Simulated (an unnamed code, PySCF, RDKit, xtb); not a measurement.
# Isomers of C5H9BOSi, a sample narrowed down, part 2 of 3

A sample of isomers of C5H9BOSi is drawn. Aim: find which of them has the lowest free energy at 298.15 K, then its properties. The sample is small against all isomers, and the most stable one of this formula need not be in it.

xtb, the unnamed code and PySCF; isolated molecules. The steps go on from the part before.

**6. After refinement**

| label | spin | r2SCAN-D4/def2-SVP (kcal/mol) | PBE-D3(BJ)/def2-SVP, relaxed (kcal/mol) | time |
| --- | --- | --- | --- | --- |
| c594a | singlet | 0.0 | 0.0 | 26 s |
| c522b | singlet | 2.9 | 2.9 | 31 s |
| c958b | singlet | 36.7 | 36.2 | 25 s |

c594a: Some bond lengths: C2–C3 1.357 Å, C3–C4 1.500 Å, C4–C5 1.369 Å, C2–B6 1.589 Å, C5–B6 1.608 Å, C1–O7 1.417 Å, B6–O7 1.352 Å, C5–Si8 1.862 Å, C1–H9 1.109 Å, C1–H10 1.109 Å, C1–H11 1.110 Å, C2–H12 1.099 Å, C3–H13 1.103 Å, C4–H14 1.105 Å, Si8–H15 1.510 Å, Si8–H16 1.510 Å. Some angles: C2–C3–C4 111.7°, C3–C2–B6 105.0°, C3–C4–C5 114.1°, C4–C5–B6 102.6°, C4–C5–Si8 122.0°, B6–C5–Si8 135.4°, C2–B6–C5 106.5°, C2–B6–O7 122.7°, C5–B6–O7 130.8°, C1–O7–B6 125.5°.

c522b: Some bond lengths: C2–C3 1.356 Å, C3–C4 1.518 Å, C4–C5 1.366 Å, C2–B6 1.585 Å, C5–B6 1.597 Å, C1–O7 1.419 Å, B6–O7 1.354 Å, C4–Si8 1.880 Å, C1–H9 1.109 Å, C1–H10 1.109 Å, C1–H11 1.110 Å, C2–H12 1.099 Å, C3–H13 1.104 Å, Si8–H14 1.508 Å, Si8–H15 1.504 Å, Si8–H16 1.508 Å. Some angles: C2–C3–C4 112.8°, C3–C2–B6 105.1°, C3–C4–C5 111.0°, C3–C4–Si8 123.4°, C5–C4–Si8 125.6°, C4–C5–B6 105.4°, C2–B6–C5 105.6°, C2–B6–O7 124.2°, C5–B6–O7 130.2°, C1–O7–B6 123.8°.

c958b: Some bond lengths: C2–C3 1.377 Å, C2–C5 1.512 Å, C4–C5 1.357 Å, C3–B6 1.540 Å, C4–B6 1.626 Å, C1–O7 1.427 Å, C2–O7 1.335 Å, C4–Si8 1.865 Å, C1–H9 1.105 Å, C1–H10 1.111 Å, C1–H11 1.111 Å, C3–H12 1.097 Å, B6–H13 1.217 Å, Si8–H14 1.508 Å, Si8–H15 1.507 Å, Si8–H16 1.508 Å. Some angles: C2–C3–B6 104.5°, C3–C2–C5 113.3°, C3–C2–O7 131.2°, C5–C2–O7 115.5°, C2–C5–C4 111.0°, C5–C4–B6 104.4°, C5–C4–Si8 125.7°, B6–C4–Si8 129.9°, C3–B6–C4 106.9°, C1–O7–C2 117.1°.

**7. Are they minima? Harmonic frequencies**

The lowest few go on as finalists. In this search the thermal terms come from GFN2-xTB at its own nearest minimum. The first, c594a:

File start.xyz:

```xyz
17
c594a
C     -0.599350    -2.221697     0.875302
C     -2.808116     0.306846    -1.157313
C     -2.325201     1.473189    -1.654954
C     -0.872101     1.655731    -1.330713
C     -0.326691     0.629413    -0.607692
B     -1.572493    -0.371123    -0.424168
O     -1.661078    -1.564985     0.203957
Si     1.461190     0.628915    -0.088371
H     -0.415109    -3.201334     0.388752
H     -0.898691    -2.406005     1.927157
H      0.342295    -1.634643     0.867981
H     -3.846365    -0.034554    -1.273433
H     -2.887734     2.226322    -2.231750
H     -0.324462     2.555524    -1.665353
H      1.612516     0.568284     1.413112
H      2.206169    -0.565824    -0.634635
H      2.141969     1.879364    -0.583391
```

Started as:

```
xtb start.xyz --gfn 2 --ohess tight
```

Output, shortened:

```text
[...]
         ::                     SUMMARY                     ::
         :::::::::::::::::::::::::::::::::::::::::::::::::::::
         :: total energy             -22.284714961391 Eh    ::
         :: gradient norm              0.000375302525 Eh/a0 ::
         :: HOMO-LUMO gap              2.290816598305 eV    ::
         ::.................................................::
         :: SCC energy               -22.589994093283 Eh    ::
         :: -> isotropic ES            0.047647379149 Eh    ::
         :: -> anisotropic ES          0.007018705582 Eh    ::
         :: -> anisotropic XC          0.010318645496 Eh    ::
         :: -> dispersion             -0.012926001755 Eh    ::
         :: repulsion energy           0.305279131892 Eh    ::
         :: add. restraining           0.000000000000 Eh    ::
         :: total charge               0.000000000000 e     ::
         :::::::::::::::::::::::::::::::::::::::::::::::::::::
[...]
          | TOTAL ENERGY              -22.284714961404 Eh   |
          | TOTAL ENTHALPY            -22.151334813959 Eh   |
          | TOTAL FREE ENERGY         -22.196956011378 Eh   |
          | GRADIENT NORM               0.000375265722 Eh/α |
[...]
```

**8. Thermal terms of the finalists**

As xtb prints them, at 298.15 K, with its own treatment of low modes:

| label | SMILES | spin | lowest mode (cm⁻¹) | zero-point (kcal/mol) | G − E (kcal/mol) |
| --- | --- | --- | --- | --- | --- |
| c594a | COB1C=CC=C1[SiH3] | singlet | 52 | 76.9 | 55.1 |
| c522b | COB1C=CC([SiH3])=C1 | singlet | 58 | 76.8 | 54.6 |
| c958b | COC1=CBC([SiH3])=C1 | singlet | 67 | 75.6 | 53.7 |

**9. Energies at the top level**

Single points at CCSD(T)/def2-SVP + MP2/def2-TZVPP - MP2/def2-SVP on the refined geometries decide the order.

c594a, CCSD(T)/def2-SVP:

File input.yaml:

```yaml
crystal:
  periodic: [false, false, false]
  atoms:
    - {symbol: C, position_ang: [-0.599350, -2.221697, 0.875302]}
    - {symbol: C, position_ang: [-2.808116, 0.306846, -1.157313]}
    - {symbol: C, position_ang: [-2.325201, 1.473189, -1.654954]}
    - {symbol: C, position_ang: [-0.872101, 1.655731, -1.330713]}
    - {symbol: C, position_ang: [-0.326691, 0.629413, -0.607692]}
    - {symbol: B, position_ang: [-1.572493, -0.371123, -0.424168]}
    - {symbol: O, position_ang: [-1.661078, -1.564985, 0.203957]}
    - {symbol: Si, position_ang: [1.461190, 0.628915, -0.088371]}
    - {symbol: H, position_ang: [-0.415109, -3.201334, 0.388752]}
    - {symbol: H, position_ang: [-0.898691, -2.406005, 1.927157]}
    - {symbol: H, position_ang: [0.342295, -1.634643, 0.867981]}
    - {symbol: H, position_ang: [-3.846365, -0.034554, -1.273433]}
    - {symbol: H, position_ang: [-2.887734, 2.226322, -2.231750]}
    - {symbol: H, position_ang: [-0.324462, 2.555524, -1.665353]}
    - {symbol: H, position_ang: [1.612516, 0.568284, 1.413112]}
    - {symbol: H, position_ang: [2.206169, -0.565824, -0.634635]}
    - {symbol: H, position_ang: [2.141969, 1.879364, -0.583391]}
basis:
  gaussian:
    orbitals: def2-SVP
correlation:
  method: ccsd_t
  frozen_orbitals: {O: 1, Si: 5, C: 1, B: 1, H: 0}
magnetization:
  spin_polarized: false
  initial_magnetization: 0
```

Started as:

```
dft run input.yaml --threads 2 --pin off --max-ram 5220MiB --events-out events.jsonl --progress --plain --runs-dir runs
```

Output, shortened:

```text
Warning: RAYON_NUM_THREADS=2 ignored (pool sized by the plan → 2); use --threads N
Functional definition: HF
  name "HF"
[...]
1635 factors; integrals over basis functions are off by at most 1.2e-3 eV
[...]
mean field -15857.49401001 eV, -582.7521562722 hartree, gradient 1.0e-6 eV, S^2 0.000000; 0 other end points of the search recorded, 0 dependent functions left out; unrestricted orbitals would lower it
12 core orbitals not correlated: weight in the atoms' cores, before any rotation towards them, 1.000 or more for the frozen orbitals, at most 0.000 for the correlated occupied ones
reference -15857.49401001 eV, -582.7521562722 hartree; 21, 21 occupied and 128, 128 virtual orbitals, 1635 factors
second order -27.72927436 eV of doubles, -0.00000000 eV of singles
cycle   1  -28.70771559 eV  change   -9.8e-1 eV  update   1.4e-1
[...]
cycle  11  -29.78105547 eV  change    3.5e-6 eV  update   2.8e-5
perturbative correction -1.12320145 eV, -0.0412768919 hartree
Total energy: -15888.39826692 eV, -583.8878667663 hartree
```

It took 95 s on 2 threads of Arm Neoverse V1, shared host; peak memory 1.7 GiB.

**10. c594a at MP2/def2-TZVPP**

Edit input.yaml of step 9 so:

```diff
@@ -22,8 +22,5 @@
   gaussian:
-    orbitals: def2-SVP
+    orbitals: def2-TZVPP
 correlation:
-  method: ccsd_t
+  method: mp2
   frozen_orbitals: {O: 1, Si: 5, C: 1, B: 1, H: 0}
-magnetization:
-  spin_polarized: false
-  initial_magnetization: 0
```

Started as:

```
dft run input.yaml --threads 2 --pin off --max-ram 5220MiB --events-out events.jsonl --progress --plain --runs-dir runs
```

Output, shortened:

```text
Warning: RAYON_NUM_THREADS=2 ignored (pool sized by the plan → 2); use --threads N
[... 2 set-up lines as earlier in the session ...]
[...]
2299 factors; integrals over basis functions are off by at most 1.1e-3 eV
[...]
mean field -15869.16884417 eV, -583.1811985142 hartree, gradient 8.6e-6 eV, S^2 0.000000; 0 other end points of the search recorded, 0 dependent functions left out; unrestricted orbitals would lower it
[...]
12 core orbitals not correlated: weight in the atoms' cores, before any rotation towards them, 1.000 or more for the frozen orbitals, at most 0.000 for the correlated occupied ones
reference -15869.16884417 eV, -583.1811985142 hartree; 21, 21 occupied and 352, 352 virtual orbitals, 2299 factors
second order -34.05602140 eV of doubles, -0.00000000 eV of singles
Total energy: -15903.22486557 eV, -584.4327342168 hartree
```

It took 28 s on 2 threads of Arm Neoverse V1, shared host; peak memory 1.6 GiB.

**11. c522b at CCSD(T)/def2-SVP**

File input.yaml:

```yaml
crystal:
  periodic: [false, false, false]
  atoms:
    - {symbol: C, position_ang: [-0.084416, 0.683196, 2.514446]}
    - {symbol: C, position_ang: [-1.871204, -0.356217, -0.821263]}
    - {symbol: C, position_ang: [-1.170147, -0.596105, -1.956929]}
    - {symbol: C, position_ang: [0.326402, -0.415688, -1.774190]}
    - {symbol: C, position_ang: [0.623100, -0.048988, -0.492004]}
    - {symbol: B, position_ang: [-0.781930, 0.027440, 0.263901]}
    - {symbol: O, position_ang: [-1.067210, 0.341917, 1.549107]}
    - {symbol: Si, position_ang: [1.575871, -0.672707, -3.155458]}
    - {symbol: H, position_ang: [-0.301300, 1.697971, 2.906685]}
    - {symbol: H, position_ang: [-0.144185, -0.033453, 3.359167]}
    - {symbol: H, position_ang: [0.942965, 0.666934, 2.095710]}
    - {symbol: H, position_ang: [-2.965147, -0.432949, -0.746716]}
    - {symbol: H, position_ang: [-1.595200, -0.892515, -2.931449]}
    - {symbol: H, position_ang: [1.291009, 0.255109, -4.309450]}
    - {symbol: H, position_ang: [2.963484, -0.412761, -2.637831]}
    - {symbol: H, position_ang: [1.497323, -2.081278, -3.687915]}
    - {symbol: H, position_ang: [1.655067, 0.131467, -0.154275]}
basis:
  gaussian:
    orbitals: def2-SVP
correlation:
  method: ccsd_t
  frozen_orbitals: {O: 1, Si: 5, C: 1, B: 1, H: 0}
```

Started as:

```
dft run input.yaml --threads 2 --pin off --max-ram 5220MiB --events-out events.jsonl --progress --plain --runs-dir runs
```

Output, shortened:

```text
Warning: RAYON_NUM_THREADS=2 ignored (pool sized by the plan → 2); use --threads N
[... 2 set-up lines as earlier in the session ...]
[...]
1636 factors; integrals over basis functions are off by at most 1.2e-3 eV
[...]
mean field -15857.40764562 eV, -582.7489824397 hartree, gradient 6.7e-7 eV, S^2 0.000000; 0 other end points of the search recorded, 0 dependent functions left out; unrestricted orbitals would lower it
12 core orbitals not correlated: weight in the atoms' cores, before any rotation towards them, 1.000 or more for the frozen orbitals, at most 0.000 for the correlated occupied ones
reference -15857.40764562 eV, -582.7489824397 hartree; 21, 21 occupied and 128, 128 virtual orbitals, 1636 factors
second order -27.71571311 eV of doubles, -0.00000000 eV of singles
cycle   1  -28.70454550 eV  change   -9.9e-1 eV  update   1.4e-1
[...]
cycle  10  -29.78214219 eV  change    2.6e-5 eV  update   3.4e-5
perturbative correction -1.11766062 eV, -0.0410732701 hartree
Total energy: -15888.30744843 eV, -583.8845292482 hartree
```

Run time: 91 s. Hardware: 2 threads of Arm Neoverse V1, shared host; peak memory 1.7 GiB.

For c594a, c522b, c958b the log finds that unrestricted Hartree-Fock orbitals lie lower, a sign to watch the closed-shell reference there.

**12. Free energies and the winner**

Energies in kcal/mol from c594a; G adds the thermal terms to the CCSD(T)/def2-SVP + MP2/def2-TZVPP - MP2/def2-SVP energy. The columns left of the relaxed level are at the tight-binding geometries.

| label | SMILES | spin | GFN2-xTB | HF/STO-3G | r2SCAN-D4/def2-SVP | PBE-D3(BJ)/def2-SVP | HF/def2-SVP | MP2/def2-SVP | CCSD(T)/def2-SVP + MP2/def2-TZVPP - MP2/def2-SVP | G | share at equilibrium | T1 |
| --- | --- | --- | --- | --- | --- | --- | --- | --- | --- | --- | --- | --- |
| c594a | COB1C=CC=C1[SiH3] | singlet | 0.0 | 0.0 | 0.0 | 0.0 | 0.0 | 0.0 | 0.0 | 0.0 | 95.4 % | 0.015 |
| c522b | COB1C=CC([SiH3])=C1 | singlet | 1.5 | -1.7 | 2.9 | 2.9 | 2.0 | 2.3 | 2.3 | 1.8 | 4.6 % | 0.014 |
| c958b | COC1=CBC([SiH3])=C1 | singlet | 22.5 | 35.8 | 36.7 | 36.2 | 37.6 | 39.5 | 38.4 | 37.0 | < 0.1 % | 0.014 |

Lowest found: c594a, `COB1C=CC=C1[SiH3]`, a singlet. Some bond lengths: C2–C3 1.357 Å, C3–C4 1.500 Å, C4–C5 1.369 Å, C2–B6 1.589 Å, C5–B6 1.608 Å, C1–O7 1.417 Å, B6–O7 1.352 Å, C5–Si8 1.862 Å, C1–H9 1.109 Å, C1–H10 1.109 Å, C1–H11 1.110 Å, C2–H12 1.099 Å, C3–H13 1.103 Å, C4–H14 1.105 Å, Si8–H15 1.510 Å, Si8–H16 1.510 Å. Some angles: C2–C3–C4 111.7°, C3–C2–B6 105.0°, C3–C4–C5 114.1°, C4–C5–B6 102.6°, C4–C5–Si8 122.0°, B6–C5–Si8 135.4°, C2–B6–C5 106.5°, C2–B6–O7 122.7°, C5–B6–O7 130.8°, C1–O7–B6 125.5°.

```xyz
17

C    -0.5994   -2.2217    0.8753
C    -2.8081    0.3068   -1.1573
C    -2.3252    1.4732   -1.6550
C    -0.8721    1.6557   -1.3307
C    -0.3267    0.6294   -0.6077
B    -1.5725   -0.3711   -0.4242
O    -1.6611   -1.5650    0.2040
Si    1.4612    0.6289   -0.0884
H    -0.4151   -3.2013    0.3888
H    -0.8987   -2.4060    1.9272
H     0.3423   -1.6346    0.8680
H    -3.8464   -0.0346   -1.2734
H    -2.8877    2.2263   -2.2317
H    -0.3245    2.5555   -1.6654
H     1.6125    0.5683    1.4131
H     2.2062   -0.5658   -0.6346
H     2.1420    1.8794   -0.5834
```

**13. Density, orbitals and dipole (PBE0/def2-SVPD)**

File input.yaml:

```yaml
crystal:
  periodic: [false, false, false]
  atoms:
    - {symbol: C, position_ang: [-0.599350, -2.221697, 0.875302]}
    - {symbol: C, position_ang: [-2.808116, 0.306846, -1.157313]}
    - {symbol: C, position_ang: [-2.325201, 1.473189, -1.654954]}
    - {symbol: C, position_ang: [-0.872101, 1.655731, -1.330713]}
    - {symbol: C, position_ang: [-0.326691, 0.629413, -0.607692]}
    - {symbol: B, position_ang: [-1.572493, -0.371123, -0.424168]}
    - {symbol: O, position_ang: [-1.661078, -1.564985, 0.203957]}
    - {symbol: Si, position_ang: [1.461190, 0.628915, -0.088371]}
    - {symbol: H, position_ang: [-0.415109, -3.201334, 0.388752]}
    - {symbol: H, position_ang: [-0.898691, -2.406005, 1.927157]}
    - {symbol: H, position_ang: [0.342295, -1.634643, 0.867981]}
    - {symbol: H, position_ang: [-3.846365, -0.034554, -1.273433]}
    - {symbol: H, position_ang: [-2.887734, 2.226322, -2.231750]}
    - {symbol: H, position_ang: [-0.324462, 2.555524, -1.665353]}
    - {symbol: H, position_ang: [1.612516, 0.568284, 1.413112]}
    - {symbol: H, position_ang: [2.206169, -0.565824, -0.634635]}
    - {symbol: H, position_ang: [2.141969, 1.879364, -0.583391]}
basis:
  gaussian:
    orbitals: def2-SVPD
magnetization:
  spin_polarized: false
hamiltonian:
  xc: pbe0
output: {forces: true, orbitals: {seedname: orbitals}}
```

Started as:

```
dft run input.yaml --threads 2 --pin off --max-ram 5220MiB --events-out events.jsonl --progress --plain --runs-dir runs
```

Output, shortened:

```text
Warning: RAYON_NUM_THREADS=2 ignored (pool sized by the plan → 2); use --threads N
Functional definition: PBE0
  name "PBE0"
[...]
2010 factors; their error is unknown
[...]
mean field -15911.63215382 eV, -584.7416963611 hartree, gradient 5.1e-5 eV, S^2 0.000000; 0 other end points of the search recorded, 0 dependent functions left out
[...]
reference -15911.63219726 eV, -584.7416979575 hartree; 33, 33 occupied and 206, 206 virtual orbitals, 2010 factors
[...]
Atom 12 at    -2.887734     2.226322    -2.231750 Å, force     0.152155    -0.236584     0.173915 eV/Å
Atom 13 at    -0.324462     2.555524    -1.665353 Å, force    -0.147299    -0.271551     0.106179 eV/Å
Atom 14 at     1.612516     0.568284     1.413112 Å, force    -0.037765     0.009026    -0.203151 eV/Å
Atom 15 at     2.206169    -0.565824    -0.634635 Å, force    -0.115554     0.158801     0.066054 eV/Å
Atom 16 at     2.141969     1.879364    -0.583391 Å, force    -0.106972    -0.167357     0.062658 eV/Å
Dipole moment:    -0.003987    -0.045756     0.023580 e Å
```

It took 15 s on 2 threads of Arm Neoverse V1, shared host; peak memory 0.88 GiB.

**14. Electronic excitations (TD-PBE0/def2-SVPD)**

An in-house driver calls PySCF's response routines at TD-PBE0/def2-SVPD; it has no typed input.

Output:

```text
coarse grid: 14808 points
cycle   1  E = -584.5780305360  dE =  7.696e-01  |g| = 5.868e-01  |ddm| = 7.455e+00
cycle   2  E = -584.4692501070  dE =  1.088e-01  |g| = 9.256e-01  |ddm| = 2.316e+00
cycle   3  E = -584.6502966134  dE = -1.810e-01  |g| = 1.427e-01  |ddm| = 1.375e+00
cycle   4  E = -584.6549570637  dE = -4.660e-03  |g| = 4.952e-02  |ddm| = 3.735e-01
cycle   5  E = -584.6555851049  dE = -6.280e-04  |g| = 1.803e-02  |ddm| = 1.324e-01
cycle   6  E = -584.6556571305  dE = -7.203e-05  |g| = 5.590e-03  |ddm| = 3.732e-02
cycle   7  E = -584.6556648006  dE = -7.670e-06  |g| = 9.711e-04  |ddm| = 1.366e-02
final grid: 138736 points
cycle   8  E = -584.7417586164  dE = -2.331e-05  |g| = 1.013e-02  |ddm| = 1.425e-01
cycle   9  E = -584.7417242445  dE =  3.437e-05  |g| = 1.651e-02  |ddm| = 3.939e-02
cycle  10  E = -584.7417814937  dE = -5.725e-05  |g| = 1.659e-03  |ddm| = 2.126e-02
cycle  11  E = -584.7417821637  dE = -6.700e-07  |g| = 2.330e-04  |ddm| = 2.994e-03
cycle  12  E = -584.7417821703  dE = -6.577e-09  |g| = 1.716e-04  |ddm| = 7.757e-04
cycle  13  E = -584.7417821778  dE = -7.502e-09  |g| = 3.201e-05  |ddm| = 4.132e-04
cycle  14  E = -584.7417821780  dE = -2.345e-10  |g| = 1.434e-05  |ddm| = 1.109e-04
converged SCF energy = -584.7417821780

Static polarisability (au): isotropic 105.403, principal 72.306 115.255 128.648

Singlet excitations
state   eV       nm        f      main configurations
  1   3.0875    401.6   0.03169   H->L 0.99
  2   4.1706    297.3   0.00016   H-1->L 0.98
  3   5.3837    230.3   0.00097   H-3->L 0.80, H-5->L 0.19
  4   5.6996    217.5   0.12393   H-2->L 0.88
  5   5.8867    210.6   0.00032   H-5->L 0.68, H-3->L 0.15, H-6->L 0.14
  6   6.0538    204.8   0.00112   H->L+1 0.93
  7   6.1859    200.4   0.02706   H-4->L 0.99
  8   6.3351    195.7   0.00015   H-6->L 0.80, H-5->L 0.11

Triplet excitations (Tamm-Dancoff, eV): 1.8106 3.7657 4.1266
```

The roots found:

| excited state | energy (eV) | strength |
| --- | --- | --- |
| 1 | 3.087 | 0.0317 |
| 2 | 4.171 | 0.0002 |
| 3 | 5.384 | 0.0010 |
| 4 | 5.700 | 0.1239 |
| 5 | 5.887 | 0.0003 |
| 6 | 6.054 | 0.0011 |
| 7 | 6.186 | 0.0271 |
| 8 | 6.335 | 0.0001 |

(Part 2 of 3 ends here.)
